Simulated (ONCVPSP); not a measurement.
# An ONCV potential for V, from input to tests

Do these settings give a usable potential? It is generated, then checked for transferability, scattering, ghosts and hardness.

The numbers are computed with ONCVPSP 4.0.1 (PBE, scalar-relativistic, spin-unpolarised reference atom).

## (1) Settings

The settings as typed:

| Item | Value |
| --- | --- |
| element | vanadium (V, Z = 23) |
| type | optimised norm-conserving Vanderbilt (ONCV) |
| frozen core | [Ar] |
| valence charge | 5 |
| reference configuration | 3d4 4s1 |
| partial waves | 4s: rc 3.15 bohr, ncon 4, nbas 8, qcut 1.9 1/bohr, 2 projectors, debl 0.8 Ha; p scattering state at 0.46 Ha: rc 2.50 bohr, ncon 4, nbas 7, qcut 3.1 1/bohr, 2 projectors, debl 2.5 Ha; 3d: rc 1.56 bohr, ncon 4, nbas 9, qcut 7.8 1/bohr, 2 projectors, debl 1.1 Ha |
| local potential | polynomial inside 1.50 bohr (lpopt 2, dvloc0 0 Ha) |
| core correction | Teter function, fcfact 1.75, rcfact 1.45 |

## (2) The generation run

The input, V.dat:

```
# ATOM AND REFERENCE CONFIGURATION
# atsym  z   nc   nv     iexc    psfile
  V 23.00    5    2        4      upf
#
#   n    l    f
    1    0    2.00
    2    0    2.00
    2    1    6.00
    3    0    2.00
    3    1    6.00
    3    2    4.00
    4    0    1.00
#
# PSEUDOPOTENTIAL AND OPTIMIZATION
# lmax
    2
#
#   l,   rc,      ep,       ncon, nbas, qcut
    0    3.15    0.00    4    8    1.90
    1    2.50    0.46    4    7    3.10
    2    1.56    0.00    4    9    7.80
#
# LOCAL POTENTIAL
# lloc, lpopt,  rc(5),   dvloc0
    4    2    1.50    0.00
#
# VANDERBILT-KLEINMAN-BYLANDER PROJECTORs
# l, nproj, debl
    0    2    0.80
    1    2    2.50
    2    2    1.10
#
# MODEL CORE CHARGE
# icmod, fcfact, rcfact
    3    1.75    1.45
#
# LOG DERIVATIVE ANALYSIS
# epsh1, epsh2, depsh
   -2.00    5.00    0.02
#
# OUTPUT GRID
# rlmax, drl
    6.00    0.01
#
# TEST CONFIGURATIONS
# ncnf
    4
# nvcnf
#   n    l    f
    2
    3    2    3.00
    4    0    2.00
#
    2
    3    2    3.00
    4    0    1.00
#
    2
    3    2    3.00
    4    0    0.00
#
    2
    3    2    3.00
    4    0    1.50
#
```

On the command line:

```sh
$ oncvpsp.x < V.dat > V.out
```

Output in V.out (without the consistency checks and plot data):

```text
ONCVPSP  (Optimized Norm-Conservinng Vanderbilt PSeudopotential)
scalar-relativistic version 4.0.1

#   n    l    f        energy (Ha)
    1    0    2.00    -1.9701757E+02
    2    0    2.00    -2.1994649E+01
    2    1    6.00    -1.8340758E+01
    3    0    2.00    -2.4466156E+00
    3    1    6.00    -1.4895538E+00
    3    2    4.00    -8.9254895E-02
    4    0    1.00    -1.4238486E-01

Reference configufation results
  iterations    33
  all-electron total energy (Ha)   -9.48983690D+02

Begin loop to  construct optimized pseudo wave functions
and semi-local pseudopoentials for all angular momenta

   Wellstate for l =  0  n =  6
     eigenvalue =   0.6576
     asymptotic potential =   1.1576
     half-point radius =  7.7796

Calculating optimized projector #   1

 for l=   0

    Fraction of norm inside rc  0.437680
    Optimizing pswf for qcut=   1.90 a_B^-1,  ecut=   1.80 Ha
    Residual kinetic energy error=  1.92D-03 Ha

    Energy error per electron        Cutoff
         Ha          eV             Ha
         0.01000     0.27211        0.69
         0.00100     0.02721        2.75
         0.00010     0.00272       15.10
         0.00001     0.00027       18.41

Calculating optimized projector #   2

 for l=   0

    Fraction of norm inside rc  0.146844
    Optimizing pswf for qcut=   1.90 a_B^-1,  ecut=   1.80 Ha
    Residual kinetic energy error=  1.80D-02 Ha

    Energy error per electron        Cutoff
         Ha          eV             Ha
         0.01000     0.27211        2.00
         0.00100     0.02721        5.09
         0.00010     0.00272       15.67
         0.00001     0.00027       21.03

   Wellstate for l =  1  n =  5
     eigenvalue =   0.4600
     asymptotic potential =   0.9600
     half-point radius =  6.6948

   Wellstate for l =  1  n =  6
     eigenvalue =   2.9600
     asymptotic potential =   3.4600
     half-point radius =  3.9205

Calculating optimized projector #   1

 for l=   1

    Fraction of norm inside rc  0.176996
    Optimizing pswf for qcut=   3.10 a_B^-1,  ecut=   4.80 Ha
    Residual kinetic energy error=  7.75D-05 Ha

    Energy error per electron        Cutoff
         Ha          eV             Ha
         0.01000     0.27211        1.42
         0.00100     0.02721        3.31
         0.00010     0.00272        4.85
         0.00001     0.00027       18.62

Calculating optimized projector #   2

 for l=   1

    Fraction of norm inside rc  0.190637
    Optimizing pswf for qcut=   3.10 a_B^-1,  ecut=   4.80 Ha
    Residual kinetic energy error=  7.46D-02 Ha

    Energy error per electron        Cutoff
         Ha          eV             Ha
         0.01000     0.27211        8.68
         0.00100     0.02721       19.22
         0.00010     0.00272       32.97
         0.00001     0.00027       43.67

   Wellstate for l =  2  n =  4
     eigenvalue =   1.0107
     asymptotic potential =   1.5107
     half-point radius =  3.1155

Calculating optimized projector #   1

 for l=   2

    Fraction of norm inside rc  0.577963
    Optimizing pswf for qcut=   7.80 a_B^-1,  ecut=  30.41 Ha
    Residual kinetic energy error=  5.13D-04 Ha

    Energy error per electron        Cutoff
         Ha          eV             Ha
         0.01000     0.27211       23.88
         0.00100     0.02721       29.03
         0.00010     0.00272       87.60
         0.00001     0.00027      138.83

Calculating optimized projector #   2

 for l=   2

    Fraction of norm inside rc  0.178459
    Optimizing pswf for qcut=   7.80 a_B^-1,  ecut=  30.41 Ha
    Residual kinetic energy error=  1.13D-03 Ha

    Energy error per electron        Cutoff
         Ha          eV             Ha
         0.01000     0.27211       25.30
         0.00100     0.02721       30.85
         0.00010     0.00272       63.97
         0.00001     0.00027      137.56

Construct Vanderbilt / Kleinmman-Bylander projectors

B matrix Hermiticity error, ll=   0
   1   2   -1.8253E-05

  Orthonormal projector coefficients  3.1496E+00  6.4608E-01

B matrix Hermiticity error, ll=   1
   1   2    8.4816E-05

  Orthonormal projector coefficients  3.2320E+00  5.9044E-01

B matrix Hermiticity error, ll=   2
   1   2    9.2643E-05

  Orthonormal projector coefficients -8.2043E+00 -2.6517E+00

Model core correction analysis
  based on d2Exc/dn_idn_j

d2excae - all-electron derivatives

   -2.044271D-02   -1.111880D-02
   -1.111379D-02   -3.274804D-02

d2excps - pseudofunction derivatives with no core correction

   -4.491793D-02   -1.333428D-02
   -1.332619D-02   -3.390942D-02

rms 2nd derivative error    1.235099E-02

rmatch, rhocmatch    1.7157    0.5100

Teter function model core charge with specified parameters

d2excps - pseudofunction derivatives with core correction

   -3.920406D-02   -1.233069D-02
   -1.232487D-02   -3.285401D-02

rms 2nd derivative error    9.419857E-03

Pseudoatom total energy   -5.980322

Diagnostic tests using Vanderbilt-Kleinman-Bylander pseudopotentials
  1 or more projectors used as specified by nproj input data

   l    rcore       rmatch      e in        delta e   norm test  slope test

   0   3.1581290   3.2540166  -0.1423849  -0.0000002   1.0000096   1.0000148
   0   3.1581290   3.2540166   0.6576151   0.0000006   1.0000950   1.0000950

   1   2.5009707   2.5769056   0.4600000   0.0000028   1.0000456   1.0000456
   1   2.5009707   2.5769056   2.9600000   0.0000310   1.0001743   1.0001743

   2   1.5684335   1.6160546  -0.0892549  -0.0000010   1.0000569   1.0000502
   2   1.5684335   1.6160546   1.0107451   0.0000017   1.0001669   1.0001669

 Testing for bound ghosts
   n   l    E NL Schr. Eq   E Basis Diag.   E Cutoff

   1   0       -0.142385       -0.141233     26.17

   2   1       -0.039392       -0.007709     35.39

   3   2       -0.089256       -0.077130    180.00

 Testing for highly-localized positive-energy ghosts
       l    <radius>/rc     E Basis Diag.   E Cutoff

       0        0.404395        1.329929     26.17  WARNING - GHOST(+)

Test configuration 0

   n   l     f        eae           eps        diff
   1   0  2.0000 -197.01757184
   2   0  2.0000  -21.99464853
   2   1  6.0000  -18.34075845
   3   0  2.0000   -2.44661560
   3   1  6.0000   -1.48955382
   3   2  4.0000   -0.08925490   -0.08925588   -9.81D-07
   4   0  1.0000   -0.14238486   -0.14238509   -2.35D-07

    Total energies and differences
      AE_ref= -9.48983690D+02  AE_tst= -9.48983690D+02  dif=  0.00D+00
      PS_ref= -5.98032174D+00  PS_tst= -5.98032174D+00  dif= -3.73D-14
      PSP excitation error=  3.73D-14

Test configuration 1

   n   l     f        eae           eps        diff
   1   0  2.0000 -197.14807409
   2   0  2.0000  -22.14661950
   2   1  6.0000  -18.49072643
   3   0  2.0000   -2.58110520
   3   1  6.0000   -1.61848644
   3   2  3.0000   -0.18979533   -0.19133050   -1.54D-03
   4   0  2.0000   -0.17280409   -0.17288398   -7.99D-05

    Total energies and differences
      AE_ref= -9.48983690D+02  AE_tst= -9.49005210D+02  dif= -2.15D-02
      PS_ref= -5.98032174D+00  PS_tst= -6.00122278D+00  dif= -2.09D-02
      PSP excitation error= -6.18D-04

Test configuration 2

   n   l     f        eae           eps        diff
   1   0  2.0000 -197.43076835
   2   0  2.0000  -22.42319692
   2   1  6.0000  -18.76782757
   3   0  2.0000   -2.86038284
   3   1  6.0000   -1.89813177
   3   2  3.0000   -0.46424935   -0.46742340   -3.17D-03
   4   0  1.0000   -0.40059060   -0.40132053   -7.30D-04

    Total energies and differences
      AE_ref= -9.48983690D+02  AE_tst= -9.48720952D+02  dif=  2.63D-01
      PS_ref= -5.98032174D+00  PS_tst= -5.71656837D+00  dif=  2.64D-01
      PSP excitation error= -1.02D-03

Test configuration 3

   n   l     f        eae           eps        diff
   1   0  2.0000 -197.76674271
   2   0  2.0000  -22.75059963
   2   1  6.0000  -19.09595418
   3   0  2.0000   -3.18898994
   3   1  6.0000   -2.22640120
   3   2  3.0000   -0.78337509   -0.78996379   -6.59D-03

    Total energies and differences
      AE_ref= -9.48983690D+02  AE_tst= -9.48195594D+02  dif=  7.88D-01
      PS_ref= -5.98032174D+00  PS_tst= -5.19021720D+00  dif=  7.90D-01
      PSP excitation error= -2.01D-03

Test configuration 4

psatom: WARNING lschvkbb convergence error n,l,iter=   3   2   6
ea(ii),et,emin,emax -9.960498E-02 -1.095655E-01 -1.095655E-01 -1.095655E-01
run_config: WARNING for fully non-local PS atom, stg. 1
 WARNING no output for configuration 5
```

It took 3.7 s on 1 thread, shared host.

All-electron and pseudo partial waves u(r) = r·R(r), from the program's wave files:

```csv
r (bohr),4s AE,4s PS,3d AE,3d PS
0.158,0.1213,0.0271,0.0997,0.0190
0.315,0.0685,0.0534,0.3368,0.1289
0.473,-0.1242,0.0795,0.5470,0.3465
0.630,-0.2320,0.1066,0.6802,0.5999
0.788,-0.2331,0.1367,0.7434,0.7871
0.945,-0.1631,0.1704,0.7560,0.8526
1.102,-0.0589,0.2075,0.7382,0.8164
1.260,0.0552,0.2465,0.7043,0.7335
1.418,0.1642,0.2853,0.6629,0.6654
1.575,0.2608,0.3231,0.6196,0.6195
1.732,0.3429,0.3605,0.5767,0.5767
1.890,0.4107,0.3991,0.5356,0.5356
2.047,0.4641,0.4389,0.4973,0.4973
2.205,0.5052,0.4787,0.4616,0.4616
2.362,0.5350,0.5148,0.4290,0.4289
2.520,0.5554,0.5438,0.3987,0.3987
2.678,0.5676,0.5629,0.3709,0.3709
2.835,0.5728,0.5716,0.3455,0.3454
2.992,0.5721,0.5720,0.3219,0.3219
3.150,0.5664,0.5664,0.3000,0.3000
3.308,0.5567,0.5567,0.2797,0.2797
3.465,0.5438,0.5437,0.2609,0.2609
3.622,0.5282,0.5282,0.2434,0.2434
3.780,0.5106,0.5106,0.2269,0.2269
3.938,0.4914,0.4914,0.2116,0.2116
4.095,0.4713,0.4713,0.1974,0.1974
```

Densities times 4π (e/bohr³); a dash where the program caps the true core:

```csv
r (bohr),pseudo valence,true core,model core
0.158,0.08692,–,0.8812
0.473,2.174,–,0.7959
0.788,4.021,15.3,0.6479
1.102,2.231,5.879,0.4741
1.418,0.9214,1.73,0.3084
1.732,0.4868,0.4768,0.1774
2.047,0.2821,0.1295,0.08831
2.362,0.1794,0.03552,0.0371
2.678,0.1209,0.009871,0.01251
2.992,0.08285,0.002811,0.00313
3.308,0.05691,0.0008071,0.0004528
3.622,0.03933,0.0002363,1.144e-05
3.938,0.02712,6.94e-05,1.213e-05
```

## (3) Transferability, from the output's test configurations

1 test gave no usable energy difference (3d3 4s1.5).

Energies count from the reference configuration 3d4 4s1; the error is all-electron less pseudo.

```csv
valence configuration,charge,ΔE all-electron (eV),error AE − PS (meV)
3d3 4s2,0,-0.586,-17
3d3 4s1,+1,7.149,-28
3d3 4s0,+2,21.445,-55
```

## (4) Logarithmic derivatives

Taken from the files of the generation run. The phase is arctan(r·R′/R) of the radial function R, unwrapped, with energies in Ha. A pole is an energy at which the radial function vanishes at the test radius. The pseudo phase is shifted by a multiple of π to meet the all-electron one at the reference energy. Levels narrower than the energy grid can be missing from the poles. The last column is the largest difference on the grid between −0.5 and +0.5 Ha.

| channel | radius (bohr) | reference (Ha) | poles AE | poles PS | window around the reference with phases within 0.05 rad (Ha) | largest difference near zero (rad) |
| --- | --- | --- | --- | --- | --- | --- |
| s | 3.20 | -0.14 | 0.43, 3.09 | 0.43, 1.35, 3.33 | below 1.1 | 0.001 |
| p | 2.53 | 0.46 | -1.46, 1.75 | 1.73, 4.25 | -1.0 to 3.3 | 0.036 |
| d | 1.59 | -0.09 | 0.74 | 0.74 | the whole range | 0.000 |

Phases (rad) along the scan:

```csv
E (Ha),p AE,p PS,s AE,s PS
-1.98,1.278,-1.826,1.367,1.366
-1.62,1.073,-1.861,1.334,1.333
-1.26,-1.826,-1.912,1.280,1.280
-0.90,-1.951,-1.996,1.174,1.173
-0.54,-2.121,-2.158,0.833,0.832
-0.18,-2.528,-2.563,-0.784,-0.784
0.18,-3.546,-3.555,-1.431,-1.431
0.54,-4.244,-4.244,-1.615,-1.615
0.90,-4.492,-4.494,-1.772,-1.774
1.26,-4.611,-4.616,-2.189,-2.662
1.62,-4.688,-4.693,-4.018,-6.528
1.98,-4.750,-4.755,-4.480,-7.536
2.34,-4.814,-4.818,-4.602,-7.704
2.70,-4.897,-4.899,-4.665,-7.777
3.06,-5.053,-5.053,-4.709,-7.825
3.42,-5.548,-5.676,-4.750,-7.864
3.78,-6.995,-7.401,-4.799,-7.906
4.14,-7.501,-7.785,-4.879,-7.971
4.50,-7.652,-8.058,-5.107,-8.161
4.86,-7.724,-9.434,-6.819,-10.311
```

## (5) Convergence and ghost test

Read off the output, the cutoffs (Ha) at which the residual kinetic energy of the hardest occupied pseudo-wave falls to 1 and 0.1 mHa per electron: 29 Ha and 88 Ha.

The program's own ghost test: no bound ghost flagged; GHOST(+) flagged for s at 36.2 eV.

Cutoff (Ha) at which the first wave of each channel reaches a given error (Ha per electron):

```csv
error,s,p,d
1.0e-02,0.7,1.4,23.9
3.2e-03,1.5,2.5,26.4
1.0e-03,2.8,3.3,29.0
3.2e-04,8.5,4.0,37.6
1.0e-04,15.1,4.8,87.6
3.2e-05,16.6,7.5,122.5
1.0e-05,18.4,18.6,138.8
```

## (6) What came out

| quantity | value |
| --- | --- |
| cutoffs for 1 and 0.1 mHa per electron, occupied waves | 29 Ha and 88 Ha |
| bound ghosts | none found |
| GHOST(+) flags | s at 36 eV |
| largest test error (AE − PS) | -55 meV, for 3d3 4s0 (1 test unsolved) |
| largest phase difference near zero energy, channels read | 0.036 rad |
| rms error of d²Exc/dn², without and with the model core | 12.35 and 9.42 mHa |

In words: By total energies transferability is fair where solved: the largest error is 55 meV on 21.4 eV, for 3d3 4s0. Of the tests 1 gave no usable energy difference, which is a warning in itself. By its cutoff, 29 Ha for the looser tolerance, it is of middling hardness. The tighter tolerance needs 88 Ha, and converged work needs a cutoff nearer that. At the looser tolerance the 3d wave is the slowest; 4s needs 3 Ha. No bound ghost shows below the valence levels. Of the channels read, p scatters worst near zero energy, by up to 0.04 rad. The program also flags highly localised states, GHOST(+) (s). These are tests on the free atom; a crystal test is still owed.
